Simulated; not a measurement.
# Sc4InSb: one candidate of a structure search, part 2 of 2

The task: take a trial cell of Sc4InSb to zero force and stress.

DFT PBE, scalar-relativistic, plane waves, PAW.

### 4 Final relaxation

Contents of input.yaml:

```yaml
crystal:
  lattice:
    - [0.0, 4.13497568, 4.13497568]
    - [4.13497568, 0.0, 4.13497568]
    - [4.13497568, 4.13497568, 0.0]
  atoms:
    - { symbol: Sc, position: [0.62527365, 0.62527365, 0.12417904] }
    - { symbol: Sc, position: [0.62527365, 0.62527365, 0.62527365] }
    - { symbol: Sc, position: [0.12417904, 0.62527365, 0.62527365] }
    - { symbol: Sc, position: [0.62527365, 0.12417904, 0.62527365] }
    - { symbol: In, position: [0.25, 0.25, 0.25] }
    - { symbol: Sb, position: [0.0, 0.0, 0.0] }
basis:
  ecutwfc: 420
kpoints:
  mp_grid: { grid: [8, 8, 8] }
hamiltonian:
  xc: pbe
scf:
  occupations: { method: gaussian, width: 0.1 }
output:
  forces: true
  stress: true
  eigenvalues: true
  write_density: true
  write_potential: true
  elf: true
  volumetric_format: npy
relax:
  adjacent_minimum: "off"
  f_tol: 0.01
  max_steps: 80
  cell: { stress_tol: 0.05 }
```

Launch:

```
dft run input.yaml --threads 1 --pin off --max-ram 2560MiB --backend cpu --events-out ev --progress --plain --runs-dir out
```

Standard output:

```text
Warning: RAYON_NUM_THREADS=1 ignored (pool sized by the plan → 1); use --threads N
Engine: dft, aarch64-unknown-linux-gnu
Pseudopotentials: kind: paw
Pseudopotential: Sc, paw, valence charge 11, recommended cutoff 420 eV (normal), Sc.paw
Pseudopotential: In, paw, valence charge 13, recommended cutoff 420 eV (normal), In.paw
Pseudopotential: Sb, paw, valence charge 15, recommended cutoff 420 eV (normal), Sb.paw
Functional definition: PBE
  parameter kappa = 0.804
  parameter beta = 0.06672455060314922
  exchange = pbe_x(kappa = kappa, mu = beta*pi^2/3)
  correlation = pbe_c(beta = beta)
Crystal: 6 atoms, lattice volume = 141.400 Å³
Basis set: ecut = 420 eV, 2733 PW (Γ), exchange–correlation on 80×80×80 points (8 copies of the dense FFT grid, shifted against one another)
Bands: 44, of which v1, the nominal top of the filled ones, is band 36 counted from 1 (35 counted from 0)
Symmetry: 24 space group operations
Space group: F-43m (ITA 216), of the structure as read, at distance tolerance 5.2e-5 Å
k-points: 29 of 512 (time reversal used)
Non-local potential: Sc, projectors of the file, l = 0: 3, l = 1: 2, l = 2: 3, l = 3: 1
Non-local potential: In, projectors of the file, l = 0: 2, l = 1: 2, l = 2: 2, l = 3: 2
Non-local potential: Sb, projectors of the file, l = 0: 2, l = 1: 2, l = 2: 2, l = 3: 2
PAW form: soft (Blöchl's): semilocal exchange-correlation on the pseudo side does not see the compensation charge
PAW one-centre angular grid: Sc, 590 points (default); XC on 64 Gauss nodes
PAW one-centre angular grid: In, 590 points (default); XC on 64 Gauss nodes
PAW one-centre angular grid: Sb, 590 points (default); XC on 64 Gauss nodes
Initial density: superposition of atomic densities (neutral atoms: chi_scale 0, normalization atom), corrected by the library's trained network
Initial wavefunctions: pseudopotential atomic-orbital guess
Functional: x = pbe(κ = 0.804, μ = 0.2195149727645171), c = pbe(β = 0.06672455060314922)
SCF iter   1: F=—  HF=-20625.777335 eV  |F-HF|=—  |Δ(HF+E_count)|=         —  Δρ=2.28e-3  dr2=7.63e-3  ethr=1.77e-3  ⟨swp⟩=7.3  Hψ=5617  notcnv=0
preconditioner: auto → Kerker (q_TF=auto, 2.438 Å⁻¹)  [metal: Δε(μ)=0.004 eV  Ē_g=7.578 eV  σ=0.100 eV  W_gap=0.02  n_scr=26 (ndim 8)  ℏωp=17.1 eV  f_vac=0.000  D(μ)=9.00/eV (n_scr^D=88)]
SCF iter   2: F=—  HF=-20625.778125 eV  |F-HF|=—  |Δ(HF+E_count)|=   7.90e-4  Δρ=1.36e-3  dr2=2.35e-3  ethr=1.06e-5  ⟨swp⟩=2.2  Hψ=1673  notcnv=0
SCF iter   3: F=—  HF=-20625.778376 eV  |F-HF|=—  |Δ(HF+E_count)|=   2.51e-4  Δρ=3.52e-4  dr2=1.73e-4  ethr=3.26e-6  ⟨swp⟩=2.0  Hψ=2181  notcnv=0
SCF iter   4: F=—  HF=-20625.778369 eV  |F-HF|=—  |Δ(HF+E_count)|=   7.06e-6  Δρ=1.46e-4  dr2=3.71e-5  ethr=2.40e-7  ⟨swp⟩=2.0  Hψ=2038  notcnv=0
SCF iter   5: F=—  HF=-20625.778367 eV  |F-HF|=—  |Δ(HF+E_count)|=   1.91e-6  Δρ=4.39e-5  dr2=3.79e-6  ethr=5.16e-8  ⟨swp⟩=2.0  Hψ=1407  notcnv=0
SCF iter   6: F=-20625.778367 eV  HF=-20625.778367 eV  |F-HF|=2.31e-8  |Δ(HF+E_count)|=   4.07e-7  Δρ=6.12e-6  dr2=6.03e-8  ethr=1.39e-10  ⟨swp⟩=13.6  Hψ=9695  notcnv=0
SCF 1 converged in 6 iterations: F = -20625.778367 eV  dr2 = 6.03e-8
relax step   1: F+E_penalty+E_count = -20625.77836664 eV  Δ(F+E_penalty+E_count) = +0.000e0 eV  max|allowed force component| = 6.405e-2 eV/Å  Δτ_max = 0.0000 Å  P = +1.429 GPa  Ω = 141.400 Å³  (6 SCF iters, dr2 threshold 1.00e-7 eV, accepted)
Crystal: 6 atoms, lattice volume = 146.060 Å³
Basis set: ecut = 420 eV, 2837 PW (Γ), exchange–correlation on 80×80×80 points (8 copies of the dense FFT grid, shifted against one another)
Initial density: handed on by an earlier stage of this run
Initial wavefunctions: those handed on with the density
iter 1 solved again at ethr=1.16e-4 eV; its pass at ethr=3.10e-3 eV (dr2=8.33e-2 eV) is discarded
SCF iter   1: F=—  HF=-20625.811735 eV  |F-HF|=—  |Δ(HF+E_count)|=         —  Δρ=3.78e-3  dr2=8.60e-2  ethr=1.16e-4  ⟨swp⟩=1.2  Hψ=6349  notcnv=0
preconditioner: auto → Kerker (q_TF=auto, 2.425 Å⁻¹)  [metal: Δε(μ)=0.009 eV  Ē_g=7.574 eV  σ=0.100 eV  W_gap=0.05  n_scr=26 (ndim 8)  ℏωp=16.8 eV  f_vac=0.000  D(μ)=8.96/eV (n_scr^D=88)]
SCF iter   2: F=—  HF=-20625.799491 eV  |F-HF|=—  |Δ(HF+E_count)|=   1.22e-2  Δρ=2.03e-3  dr2=2.73e-2  ethr=1.16e-4  ⟨swp⟩=1.1  Hψ=1280  notcnv=0
SCF iter   3: F=—  HF=-20625.794213 eV  |F-HF|=—  |Δ(HF+E_count)|=   5.28e-3  Δρ=3.03e-4  dr2=1.24e-4  ethr=3.78e-5  ⟨swp⟩=2.0  Hψ=1551  notcnv=0
SCF iter   4: F=—  HF=-20625.794225 eV  |F-HF|=—  |Δ(HF+E_count)|=   1.18e-5  Δρ=9.32e-5  dr2=1.94e-5  ethr=1.72e-7  ⟨swp⟩=3.0  Hψ=2471  notcnv=0
SCF iter   5: F=—  HF=-20625.794223 eV  |F-HF|=—  |Δ(HF+E_count)|=   1.47e-6  Δρ=3.15e-5  dr2=1.88e-6  ethr=2.69e-8  ⟨swp⟩=2.0  Hψ=1557  notcnv=0
SCF iter   6: F=-20625.794223 eV  HF=-20625.794223 eV  |F-HF|=5.31e-8  |Δ(HF+E_count)|=   1.40e-7  Δρ=7.44e-6  dr2=1.12e-7  ethr=8.33e-10  ⟨swp⟩=13.8  Hψ=9698  notcnv=0
SCF 2 converged in 6 iterations: F = -20625.794223 eV  dr2 = 1.12e-7
relax step   2: F+E_penalty+E_count = -20625.79422297 eV  Δ(F+E_penalty+E_count) = -1.586e-2 eV  max|allowed force component| = 5.984e-2 eV/Å  Δτ_max = 0.0121 Å  P = -0.237 GPa  Ω = 146.060 Å³  energy of the carried Pulay correction = -9.006e-4 eV  (6 SCF iters, dr2 threshold 6.00e-7 eV, accepted)
Crystal: 6 atoms, lattice volume = 145.403 Å³
Basis set: ecut = 420 eV, 2741 PW (Γ), exchange–correlation on 80×80×80 points (8 copies of the dense FFT grid, shifted against one another)
iter 1 solved again at ethr=7.48e-6 eV; its pass at ethr=3.10e-3 eV (dr2=5.39e-3 eV) is discarded
SCF iter   1: F=—  HF=-20625.797359 eV  |F-HF|=—  |Δ(HF+E_count)|=         —  Δρ=1.03e-3  dr2=5.65e-3  ethr=7.48e-6  ⟨swp⟩=1.4  Hψ=5105  notcnv=0
preconditioner: auto → Kerker (q_TF=auto, 2.427 Å⁻¹)  [metal: Δε(μ)=0.008 eV  Ē_g=7.486 eV  σ=0.100 eV  W_gap=0.04  n_scr=26 (ndim 8)  ℏωp=16.9 eV  f_vac=0.000  D(μ)=8.87/eV (n_scr^D=88)]
SCF iter   2: F=—  HF=-20625.796508 eV  |F-HF|=—  |Δ(HF+E_count)|=   8.51e-4  Δρ=5.77e-4  dr2=1.91e-3  ethr=7.48e-6  ⟨swp⟩=1.0  Hψ=1276  notcnv=0
SCF iter   3: F=—  HF=-20625.796104 eV  |F-HF|=—  |Δ(HF+E_count)|=   4.03e-4  Δρ=4.91e-5  dr2=5.32e-6  ethr=2.66e-6  ⟨swp⟩=2.0  Hψ=1524  notcnv=0
SCF iter   4: F=—  HF=-20625.796116 eV  |F-HF|=—  |Δ(HF+E_count)|=   1.20e-5  Δρ=1.64e-5  dr2=7.65e-7  ethr=7.39e-9  ⟨swp⟩=2.0  Hψ=1596  notcnv=0
iter 5 did not close the SCF: its close was put off for the readings that it lacked (scf_convergence_deferred on its scf_iter line)
SCF iter   5: F=-20625.796116 eV  HF=-20625.796116 eV  |F-HF|=2.38e-8  |Δ(HF+E_count)|=   1.28e-7  Δρ=4.55e-6  dr2=4.74e-8  ethr=1.06e-9  ⟨swp⟩=2.0  Hψ=1542  notcnv=0
SCF iter   6: F=-20625.796116 eV  HF=-20625.796116 eV  |F-HF|=8.59e-10  |Δ(HF+E_count)|=   9.11e-9  Δρ=1.17e-6  dr2=2.29e-9  ethr=6.58e-11  ⟨swp⟩=8.0  Hψ=7671  notcnv=0
SCF 3 converged in 6 iterations: F = -20625.796116 eV  dr2 = 2.29e-9
relax step   3: F+E_penalty+E_count = -20625.79611602 eV  Δ(F+E_penalty+E_count) = -1.893e-3 eV  max|allowed force component| = 3.000e-3 eV/Å  Δτ_max = 0.0062 Å  P = -0.024 GPa  Ω = 145.403 Å³  energy of the carried Pulay correction = -7.767e-4 eV  (6 SCF iters, dr2 threshold 2.24e-7 eV, accepted)
Initial wavefunctions: pseudopotential atomic-orbital guess (no wavefunctions were taken with the density)
iter 1 solved again at ethr=7.04e-7 eV; its pass at ethr=3.10e-3 eV (dr2=5.07e-4 eV) is discarded
SCF iter   1: F=—  HF=-20625.796860 eV  |F-HF|=—  |Δ(HF+E_count)|=         —  Δρ=4.28e-5  dr2=3.94e-7  ethr=7.04e-7  ⟨swp⟩=3.5  Hψ=8664  notcnv=0
eigensolver tolerance schedule: the retry pair's looser diagonalisation over-reported the residual by 1284.26 of it (diagonalisation noise at 0.41 of the residual, at the tolerance the schedule requests for it); recorded, not acted on — ethr = c·dr2/N_el stays at c = 1.0e-1
preconditioner: auto → Kerker (q_TF=auto, 2.427 Å⁻¹)  [metal: Δε(μ)=0.014 eV  Ē_g=7.495 eV  σ=0.100 eV  W_gap=0.08  n_scr=26 (ndim 8)  ℏωp=16.9 eV  f_vac=0.000  D(μ)=8.91/eV (n_scr^D=88)]
SCF iter   2: F=—  HF=-20625.796873 eV  |F-HF|=—  |Δ(HF+E_count)|=   1.35e-5  Δρ=2.22e-5  dr2=1.01e-7  ethr=5.47e-10  ⟨swp⟩=3.2  Hψ=2418  notcnv=0
SCF iter   3: F=—  HF=-20625.796873 eV  |F-HF|=—  |Δ(HF+E_count)|=   1.69e-7  Δρ=3.33e-6  dr2=4.78e-9  ethr=1.40e-10  ⟨swp⟩=3.0  Hψ=2536  notcnv=0
SCF iter   4: F=—  HF=-20625.796873 eV  |F-HF|=—  |Δ(HF+E_count)|=   2.15e-9  Δρ=2.47e-7  dr2=8.92e-11  ethr=6.65e-12  ⟨swp⟩=2.0  Hψ=1729  notcnv=0
iter 5 did not close the SCF: its close was put off for the readings that it lacked (scf_convergence_deferred on its scf_iter line)
SCF iter   5: F=-20625.796873 eV  HF=-20625.796873 eV  |F-HF|=3.64e-12  |Δ(HF+E_count)|=  7.28e-12  Δρ=9.53e-8  dr2=1.97e-11  ethr=1.00e-12  ⟨swp⟩=1.0  Hψ=1276  notcnv=0
iter 6 did not close the SCF: its close was put off for the readings that it lacked (scf_convergence_deferred on its scf_iter line)
SCF iter   6: F=-20625.796873 eV  HF=-20625.796873 eV  |F-HF|=3.64e-12  |Δ(HF+E_count)|=    0.00e0  Δρ=2.14e-8  dr2=9.58e-13  ethr=1.00e-12  ⟨swp⟩=1.0  Hψ=1276  notcnv=0
iter 7 did not close the SCF: its close was put off for the readings that it lacked (scf_convergence_deferred on its scf_iter line)
SCF iter   7: F=-20625.796873 eV  HF=-20625.796873 eV  |F-HF|=7.28e-12  |Δ(HF+E_count)|=  7.28e-12  Δρ=7.75e-9  dr2=1.38e-13  ethr=1.00e-12  ⟨swp⟩=1.0  Hψ=1276  notcnv=0
iter 8 did not close the SCF: its close was put off for the readings that it lacked (scf_convergence_deferred on its scf_iter line)
SCF iter   8: F=-20625.796873 eV  HF=-20625.796873 eV  |F-HF|=1.46e-11  |Δ(HF+E_count)|=    0.00e0  Δρ=2.77e-9  dr2=2.86e-14  ethr=1.00e-12  ⟨swp⟩=1.0  Hψ=1276  notcnv=0
SCF iter   9: F=-20625.796873 eV  HF=-20625.796873 eV  |F-HF|=7.28e-12  |Δ(HF+E_count)|=  3.64e-12  Δρ=7.81e-10  dr2=2.45e-15  ethr=1.00e-12  ⟨swp⟩=4.2  Hψ=4137  notcnv=0
SCF 4 converged in 9 iterations: F = -20625.796873 eV  dr2 = 2.45e-15
relax step   4: F+E_penalty+E_count = -20625.79687345 eV  Δ(F+E_penalty+E_count) = -7.574e-4 eV  max|allowed force component| = 2.999e-3 eV/Å  Δτ_max = 0.0000 Å  P = -0.026 GPa  Ω = 145.403 Å³  stress off target by 2.62e-2 GPa  SCF on the basis re-selected at this cell (its energy is not comparable with the rows above)  (9 SCF iters)
basis re-selected at this cell: Δ(F+E_penalty+E_count) = -7.574e-4 eV, ΔP = -0.002 GPa vs the last step (what re-selecting the basis moved, of the pressure what is left beyond the Pulay correction that the steps carried, after the strain that the cell walked since its last selection, with what the two solves' SCF thresholds leave and, on support functions, any second-order correction that the steps lacked; it is no measure of the basis error at this ecutwfc). This SCF's stress stands 2.62e-2 GPa from its target on what of the cell is left free (relax.cell.stress_tol is 5.00e-2 GPa) and its largest allowed force component is 3.00e-3 eV/Å (relax.f_tol is 1.00e-2 eV/Å): within both
SCF converged after 9 iterations
Free energy (F): -20625.796873 eV
Harris-Foulkes:  -20625.796873 eV  (|F-HF|=7.28e-12)
Internal energy: -20625.752309 eV  (E = F + TS)
E sigma→0 (E₀):  -20625.774591 eV
Entropy (-TS):   -0.044564 eV (-7.427 meV/atom)
Fermi energy:    10.478116 eV
--- Per-component energies (eV) ---
  E_band       = -803.223757
  E_kinetic    = 1496.292824
  E_local      = -5850.723935  (includes V_loc(G=0)·N_el)
  E_nonlocal   = 1066.894992
  E_hartree    = 2231.789558
  E_xc         = -771.760703
  E_vxc        = -713.236421  (∫ρ·V_xc dr)
  E_paw        = -12554.526431  (= ΣΔE_a)
  E_vpaw       = -1266.030405  (= ΣTr[D̂ρ^β])
  E_aug_tail   = 0.000072  (compensation charges beyond the density's cutoff)
  E_ewald      = -6243.718686
  E_smearing   = -0.044564  (= −TS)
  E_closure    = -0.000000  (closes the sum)
  Σ components = -20625.796873   (vs F -20625.796873, Δ=0.00e0)
--- Forces (eV/Å), atoms counted from 1 ---
  atom   1  Sc     0.00299859     0.00299859    -0.00299859
  atom   2  Sc    -0.00299859    -0.00299859    -0.00299859
  atom   3  Sc    -0.00299859     0.00299859     0.00299859
  atom   4  Sc     0.00299859    -0.00299859     0.00299859
  atom   5  In    -0.00000000    -0.00000000    -0.00000000
  atom   6  Sb     0.00000000     0.00000000     0.00000000
  max |Σ_I F_I| component: 3.38e-17 eV/Å
--- Stress (GPa, compression-positive) ---
       -0.026209      -0.000000      -0.000000
       -0.000000      -0.026209       0.000000
       -0.000000       0.000000      -0.026209
  P = ⅓ Tr σ = -0.0262 GPa (-0.262 kbar)
--- Band table (eV; the first three rows and the last of 29) ---
  k-point 0: bands = ["-39.1351", "-39.0045", "-39.0045", "-39.0045", "-18.4236", "-18.4236", "-18.4160", "-18.4160", "-18.4160", "-18.2092", "-17.9355", "-17.9355", "-17.9355", "-17.8475", "-17.8475", "-17.5640", "-17.5640", "-17.5640", "-17.3599", "-17.3599", "-17.3599", "-3.4616", "-3.4616", "-3.4518", "-3.4518", "-3.4518", "0.8241", "5.8795", "7.6242", "7.6242", "7.6242", "7.7725", "9.4434", "9.4434", "9.4434", "9.9837", "9.9837", "9.9837", "10.7414", "10.7414", "12.4488", "13.1320", "13.2769", "13.2769"]
  k-point 1: bands = ["-39.1315", "-39.0082", "-39.0045", "-39.0045", "-18.4233", "-18.4233", "-18.4159", "-18.4159", "-18.4158", "-18.1893", "-17.9300", "-17.9269", "-17.9269", "-17.8433", "-17.8433", "-17.5743", "-17.5743", "-17.5640", "-17.3884", "-17.3635", "-17.3635", "-3.4619", "-3.4619", "-3.4524", "-3.4516", "-3.4516", "0.8762", "5.6319", "7.6399", "7.6399", "7.6669", "8.0237", "9.2178", "9.4004", "9.4004", "10.0860", "10.0860", "10.1852", "10.7990", "10.7990", "12.3261", "12.8135", "12.8135", "13.1413"]
  k-point 2: bands = ["-39.1216", "-39.0184", "-39.0045", "-39.0045", "-18.4227", "-18.4227", "-18.4156", "-18.4156", "-18.4154", "-18.1399", "-17.9088", "-17.9088", "-17.9077", "-17.8251", "-17.8251", "-17.6055", "-17.6055", "-17.5639", "-17.4676", "-17.3716", "-17.3716", "-3.4625", "-3.4625", "-3.4537", "-3.4511", "-3.4511", "1.0111", "5.2015", "7.4555", "7.6802", "7.6802", "8.4469", "9.3493", "9.3493", "9.4545", "10.2550", "10.2550", "10.4746", "10.9893", "10.9893", "11.7621", "12.1634", "12.1634", "13.1231"]
  k-point 28: bands = ["-39.0708", "-39.0697", "-39.0046", "-39.0046", "-18.4216", "-18.4205", "-18.4153", "-18.4150", "-18.4147", "-17.9160", "-17.9137", "-17.8557", "-17.8556", "-17.7335", "-17.7316", "-17.7236", "-17.7215", "-17.6167", "-17.6164", "-17.4238", "-17.4236", "-3.4651", "-3.4629", "-3.4559", "-3.4507", "-3.4498", "1.3434", "4.8747", "6.5719", "6.7327", "8.6580", "9.1786", "9.4421", "9.5271", "10.3688", "10.4779", "10.5580", "10.6100", "11.1504", "11.1916", "11.8187", "11.8695", "12.1351", "12.2699"]
--- Relaxed structure (3 steps of the walk, 3 accepted, 1 SCFs on fresh bases) ---
  F+E_penalty+E_count = -20625.79687345 eV   max|allowed force component| = 2.999e-3 eV/Å   (the final SCF, on the basis selected at the relaxed cell)
  cell:  # Å, volume = 145.4033 Å³
    - [1.1209818472370297e-33, 4.1736375023667645, 4.1736375023667645]
    - [4.1736375023667645, 2.496732296118839e-33, 4.1736375023667645]
    - [4.1736375023667645, 4.1736375023667645, 2.1400562538161475e-33]
  atoms:
    - { symbol: Sc, position: [0.6248602138650978, 0.6248602138650978, 0.12541935840470686] }
    - { symbol: Sc, position: [0.6248602138650978, 0.6248602138650978, 0.6248602138650978] }
    - { symbol: Sc, position: [0.12541935840470686, 0.6248602138650978, 0.6248602138650978] }
    - { symbol: Sc, position: [0.6248602138650978, 0.12541935840470686, 0.6248602138650978] }
    - { symbol: In, position: [0.25, 0.25, 0.25] }
    - { symbol: Sb, position: [8.787238590205253e-18, 8.68235747298567e-18, 8.699837659188929e-18] }
```

It took 97 s on 1 thread of Arm Neoverse V1, shared host; peak memory 0.48 GiB.

Step by step:

```csv
step,E - E(step 1) (eV/cell),largest force component (eV/Å),pressure (GPa),volume (Å³)
1,0.0000,0.0640,1.43,141.40
2,-0.0159,0.0598,-0.24,146.06
3,-0.0177,0.0030,-0.02,145.40
4,-0.0185,0.0030,-0.03,145.40
```

Step 1 is the start. Step 4 repeats the geometry before it on a plane-wave basis chosen anew for that cell, so its energy need not be comparable with the rows above.

Lengths and angles in the start's conventional setting:

|  | before | after | change |
| --- | --- | --- | --- |
| a (Å) | 8.270 | 8.347 | +0.9 % |
| b (Å) | 8.270 | 8.347 | +0.9 % |
| c (Å) | 8.270 | 8.347 | +0.9 % |
| volume (Å³/atom) | 23.57 | 24.23 | +2.8 % |
| shortest distance (Å) | 2.917 | 2.948 | +1.0 % |
| space group (0.01 Å) | F-43m | F-43m | same |

Forces and stress were held to the start's 24 operations: a distortion of lower symmetry was not tested.

Axes a, b and c in the maps are those of this run's conventional cell (a, b, c = 8.347, 8.347, 8.347 Å).

Density in a lattice plane of the grid's cell (edges 8.35 and 8.35 Å, at 0.125 of the third edge), which holds Sc.

Values in e/Å³, 12 rows by 12 columns:
```
0.28 0.17 0.10 0.11 0.13 0.14 0.25 4.42 4.50 0.23 0.13 0.21
0.12 0.10 0.14 0.22 0.18 0.13 0.21 4.50 4.55 0.27 0.13 0.13
0.09 0.11 0.22 0.44 0.22 0.11 0.09 0.23 0.27 0.16 0.27 0.23
0.21 0.13 0.18 0.22 0.14 0.10 0.12 0.13 0.13 0.27 4.55 4.50
0.25 0.14 0.13 0.11 0.10 0.17 0.28 0.21 0.13 0.23 4.50 4.42
0.16 0.25 0.21 0.09 0.12 0.28 0.48 0.28 0.12 0.09 0.21 0.25
0.25 4.42 4.50 0.23 0.13 0.21 0.28 0.17 0.10 0.11 0.13 0.14
0.21 4.50 4.55 0.27 0.13 0.13 0.12 0.10 0.14 0.22 0.18 0.13
0.09 0.23 0.27 0.16 0.27 0.23 0.09 0.11 0.22 0.44 0.22 0.11
0.12 0.13 0.13 0.27 4.55 4.50 0.21 0.13 0.18 0.22 0.14 0.10
0.28 0.21 0.13 0.23 4.50 4.42 0.25 0.14 0.13 0.11 0.10 0.17
0.48 0.28 0.12 0.09 0.21 0.25 0.16 0.25 0.21 0.09 0.12 0.28
```
Columns run along the first of these edges and rows up along the second, over one cell in 12 and 12 even steps from the bottom left corner. Atoms in the plane (fractional): Sc at (0.12, 0.38), Sc at (0.62, 0.88), Sc at (0.38, 0.12), Sc at (0.88, 0.62).

ELF in the same plane.

Ten even steps from '0' (0.07) to '9' (0.73):
```
555422344454038993026876
654212468983187388116887
532122346883087388126777
322222224663038983133223
034432223443000111211100
036642222222332233138983
038864322123577762188378
138986421245688861188378
045444322455567862039983
210100024665556642000101
038993026876555422344454
187388116887654212468983
087388126777532122346883
038983133223322222224663
000111211100034432223443
332233138983036642222222
577762188378038864322123
688861188378138986421245
567862039983045444322455
556642000101210100024665
```
Columns run along the first of these edges and rows up along the second, over one cell in 24 and 20 even steps from the bottom left corner. Atoms in the plane (fractional): Sc at (0.12, 0.38), Sc at (0.62, 0.88), Sc at (0.38, 0.12), Sc at (0.88, 0.62).

Both are smooth fields of the valence electrons: close to the nuclei they are not physical.

Maxima of ELF outside the ion cores: 0.76 between the atoms, 1.8 Å from Sc; 0.66 beside Sb, off the lines to its neighbours, 1.5 Å from Sb.

### 5 Changed: xc revpbe, preconditioner none, ecutwfc left out

Contents of input.yaml:

```yaml
crystal:
  lattice:
    - [0.0, 4.1736375024, 4.1736375024]
    - [4.1736375024, 0.0, 4.1736375024]
    - [4.1736375024, 4.1736375024, 0.0]
  atoms:
    - { symbol: Sc, position: [0.6248602139, 0.6248602139, 0.1254193584] }
    - { symbol: Sc, position: [0.6248602139, 0.6248602139, 0.6248602139] }
    - { symbol: Sc, position: [0.1254193584, 0.6248602139, 0.6248602139] }
    - { symbol: Sc, position: [0.6248602139, 0.1254193584, 0.6248602139] }
    - { symbol: In, position: [0.25, 0.25, 0.25] }
    - { symbol: Sb, position: [0.0, 0.0, 0.0] }
kpoints:
  mp_grid: { grid: [8, 8, 8] }
hamiltonian:
  xc: revpbe
scf:
  occupations: { method: gaussian, width: 0.1 }
  mixing: { preconditioner: none }
output:
  forces: true
  eigenvalues: true
  stress: true
```

Launch:

```
dft run input.yaml --threads 1 --pin off --max-ram 2560MiB --backend cpu --events-out ev --progress --plain --runs-dir out
```

Standard output, cut to the lines that bear on the results:

```text
Warning: RAYON_NUM_THREADS=1 ignored (pool sized by the plan → 1); use --threads N
[...]
Pseudopotentials: kind: paw
Pseudopotential: Sc, paw, valence charge 11, recommended cutoff 420 eV (normal), Sc.paw
Pseudopotential: In, paw, valence charge 13, recommended cutoff 420 eV (normal), In.paw
Pseudopotential: Sb, paw, valence charge 15, recommended cutoff 420 eV (normal), Sb.paw
Functional definition: revPBE
[...]
Crystal: 6 atoms, lattice volume = 145.403 Å³
[...]
  atom   3  Sc    -0.00519486     0.00519486     0.00519486
  atom   4  Sc     0.00519486    -0.00519486     0.00519486
  atom   5  In     0.00000000    -0.00000000     0.00000000
  atom   6  Sb    -0.00000000     0.00000000    -0.00000000
[...]
--- Stress (GPa, compression-positive) ---
        1.427555       0.000000      -0.000000
       -0.000000       1.427555       0.000000
       -0.000000       0.000000       1.427555
  P = ⅓ Tr σ = 1.4276 GPa (14.276 kbar)
--- Band table (eV; the first three rows and the last of 29) ---
[...]
```

Wall time 21 s (1 thread of Arm Neoverse V1, shared host); peak memory 0.44 GiB.

| run | ending | energy change | pressure (GPa) | gap (eV) | force (eV/Å) | cycles | time |
| --- | --- | --- | --- | --- | --- | --- | --- |
| step 4 | converged | - | 0.0 | 0.00 | 0.01 | - | 97 s |
| variant | converged | not comparable | 1.4 | 0.00 | 0.01 | 8 | 21 s |

A change of functional puts the total energy on another scale; the pressure goes from 0.0 to 1.4 GPa. At this fixed cell a higher pressure means that this functional prefers a larger volume than the reference.

### 6 What came out

This closing draws on all 2 parts. Changes of volume or cell count from the first structure of part 1.

| quantity | value |
| --- | --- |
| symmetry at the end (tolerance 0.05 Å) | space group F-43m (No. 216) |
| conventional cell | a = 8.347 Å, b = 8.347 Å, c = 8.347 Å, α = 90.00°, β = 90.00°, γ = 90.00° |
| volume | 24.23 Å³/atom |
| energy over the elements | -0.03 eV/atom |
| gap on the mesh | none (metal) |

In words: The space group F-43m (No. 216) is kept, and the volume per atom grows by 2.8 % from the first guess. The formation energy of this structure is too near zero to say whether it is bound against the elements. No finished test with a distortion of lower symmetry is shown, so the end may be a saddle point. The runs treat Sb without spin-orbit coupling. Other magnetic orders were not searched.
